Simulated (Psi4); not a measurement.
**InHF2 (SMILES [F][InH][F]): wB97X-V/def2-TZVP (core potential)**

What is the vertical ionisation energy of InHF2 at wB97X-V/def2-TZVP (core potential)? 

The results are computed with Psi4 1.11.

2 further runs of the same task are left out: 2 set aside as unsound or not needed. Runs told in other sessions of the task aren't counted.

## 1. Starting point

InHF2 has 4 atoms, charge 0, and is taken as a singlet. SMILES: `[F][InH][F]`. Geometry: relaxed at PBE0-D4/def2-TZVP.

Bond lengths: F1–In2 1.935 Å, In2–F3 1.935 Å, In2–H4 1.681 Å. Angles: F1–In2–F3 106.8°, F1–In2–H4 126.6°, F3–In2–H4 126.6°.

## 2. A single-point energy at wB97X-V/def2-TZVP (core potential)

The input, calc.dat:

```
memory 2.2 GB

molecule molecule1 {
  0 1
  F     -1.694300    -0.668800     0.241700
  In     0.043800     0.113800    -0.088400
  F      1.340800    -1.004700     0.811200
  H      0.365400     1.499400    -0.984800
  symmetry c1
  no_reorient
  no_com
}

set {
  basis def2-TZVP
  reference rks
  puream true
  e_convergence 1e-09
  d_convergence 1e-08
  scf_type pk
  dft_radial_points 99
  dft_spherical_points 590
}

energy("wb97x-v")
```

Run with:

```
$ psi4 -i calc.dat -o calc.out -n 1
```

calc.out:

```text
[...]
    !!!  WARNING: ECP capability is in beta. Please check occupations closely.  !!!
[...]
  Running in c1 symmetry.
[...]
  Nuclear repulsion =  126.753633381027427
[...]
  Multiplicity = 1
[...]
  Nalpha       = 20
  Nbeta        = 20
[...]
    Number of basis functions: 118
[...]
   @RKS iter   1:  -390.27592322745744   -1.50788e+00   6.56356e-03 ADIIS/DIIS
[...]
   @RKS iter  12:  -390.47365976419849   -2.44427e-12   2.07111e-09 DIIS
[...]
    Orbital Energies [Eh]
    ---------------------
    Doubly Occupied:
       1A    -24.701196     2A    -24.701186     3A     -4.822447
       4A     -3.240426     5A     -3.226966     6A     -3.226150
       7A     -1.242361     8A     -1.240711     9A     -0.926417
      10A     -0.922454    11A     -0.921189    12A     -0.916806
      13A     -0.907957    14A     -0.582164    15A     -0.506343
      16A     -0.502278    17A     -0.493727    18A     -0.480552
      19A     -0.473619    20A     -0.455327
[...]
  @RKS Final Energy:  -390.47365976419849
   => Energetics <=
    Nuclear Repulsion Energy =            126.7536333810274272
    One-Electron Energy =                -867.9795528821794051
    Two-Electron Energy =                 377.3622479371729241
    DFT Exchange-Correlation Energy =     -26.7707022781506652
    Empirical Dispersion Energy =           0.0000000000000000
    VV10 Nonlocal Energy =                  0.1607140779312828
    Total Energy =                       -390.4736597641984872
[...]
 Multipole Moments:
 ------------------------------------------------------------------------------------
     Multipole            Electronic (a.u.)      Nuclear  (a.u.)        Total (a.u.)
 ------------------------------------------------------------------------------------
 L = 1.  Multiply by 2.5417464519 to convert [e a0] to [Debye]
 Dipole X            :          3.8476212           -3.5834877            0.2641336
 Dipole Y            :         22.2513143          -21.1125872            1.1387271
 Dipole Z            :        -13.2746528           12.5381439           -0.7365089
 Magnitude           :                                                    1.3816336
[...]
```

It took 56 s on 1 thread of AMD EPYC 7R43 (Zen 3), shared host; peak memory 0.87 GiB.

## 3. The doublet cation

The input, f2hin.xyz:

```xyz
4
F2HIn
F     -1.694300    -0.668800     0.241700
In     0.043800     0.113800    -0.088400
F      1.340800    -1.004700     0.811200
H      0.365400     1.499400    -0.984800
```

The input, run_ase.py:

```python
import numpy as np
from ase.calculators.psi4 import Psi4
from ase.io import read

mol = read('f2hin.xyz')
calc = Psi4(atoms=mol, method='wb97x-v', basis='def2-TZVP', memory='2200MB', num_threads=1, charge=1, multiplicity=2, label='psi4-calc', reference='uks')
calc.psi4.set_options({'puream': True, 'e_convergence': 1e-09, 'd_convergence': 1e-08, 'scf_type': 'pk', 'dft_radial_points': 99, 'dft_spherical_points': 590, 'maxiter': 100})
mol.calc = calc

print(f'energy: {mol.get_potential_energy():.6f} eV')
```

Run with:

```
$ python run_ase.py
```

psi4-calc.dat:

```text
[...]
    !!!  WARNING: ECP capability is in beta. Please check occupations closely.  !!!
[...]
  Running in c1 symmetry.
[...]
  Nuclear repulsion =  126.753633381027427
[...]
  Multiplicity = 2
[...]
  Nalpha       = 20
  Nbeta        = 19
[...]
    Number of basis functions: 118
[...]
   @UKS iter   1:  -389.76609249829642   -1.00999e+00   6.38885e-03 ADIIS/DIIS
[...]
   @UKS iter  21:  -390.00530889977551   -2.31353e-11   8.83824e-09 DIIS
[...]
   @S^2 Observed:                7.793247525E-01
[...]
    Orbital Energies [Eh]
    ---------------------
    Alpha Occupied:
       1A    -25.003417     2A    -25.003391     3A     -5.107149
       4A     -3.520152     5A     -3.515029     6A     -3.511508
       7A     -1.532771     8A     -1.531465     9A     -1.213024
      10A     -1.202865    11A     -1.200504    12A     -1.198947
      13A     -1.193312    14A     -0.869025    15A     -0.802571
      16A     -0.793730    17A     -0.768531    18A     -0.765973
      19A     -0.757962    20A     -0.754058
    Alpha Virtual:
      21A     -0.243394    22A     -0.213960    23A     -0.145648
      24A     -0.063827    25A     -0.034525    26A     -0.030725
[...]
  @UKS Final Energy:  -390.00530889977551
   => Energetics <=
    Nuclear Repulsion Energy =            126.7536333810274272
    One-Electron Energy =                -856.7077153710062021
    Two-Electron Energy =                 366.3632138821811282
    DFT Exchange-Correlation Energy =     -26.5724021059565452
    Empirical Dispersion Energy =           0.0000000000000000
    VV10 Nonlocal Energy =                  0.1579613139787202
    Total Energy =                       -390.0053088997755140
  UHF NO Occupations:
  HONO-2 :   18  A 1.9963427
  HONO-1 :   19  A 1.9891666
[...]
 Multipole Moments:
 ------------------------------------------------------------------------------------
     Multipole            Electronic (a.u.)      Nuclear  (a.u.)        Total (a.u.)
 ------------------------------------------------------------------------------------
 L = 1.  Multiply by 2.5417464519 to convert [e a0] to [Debye]
 Dipole X            :          3.2796385           -2.9377079            0.3419306
 Dipole Y            :         14.1349374          -12.6618980            1.4730394
 Dipole Z            :         -9.1427658            8.1899711           -0.9527946
 Magnitude           :                                                    1.7873386
[...]
```

The script printed:

```text
energy: -10612.585012 eV
```

It took 1.7 min on 1 thread of AMD EPYC 7R43 (Zen 3), shared host; peak memory 0.88 GiB.

## 4. What came out

At wB97X-V/def2-TZVP (core potential):

```
                                          quantity          value
                       singlet InHF2: total energy  -390.47366 Eh
                      singlet InHF2: dipole moment         3.51 D
                        singlet InHF2: HOMO energy      -12.39 eV
                        singlet InHF2: LUMO energy        0.07 eV
                      singlet InHF2: HOMO–LUMO gap       12.46 eV
                      doublet cation: total energy  -390.00531 Eh
doublet cation: HOMO energy (highest over α and β)      -19.14 eV
 doublet cation: LUMO energy (lowest over α and β)      -13.10 eV
                              doublet cation: ⟨S²⟩          0.779
vertical ionisation energy (to the doublet cation)      12.744 eV
```

In words: The vertical ionisation energy comes to 12.74 eV (294 kcal/mol). The negative HOMO energy of the first species, 12.39 eV, lies 0.35 eV below that difference.
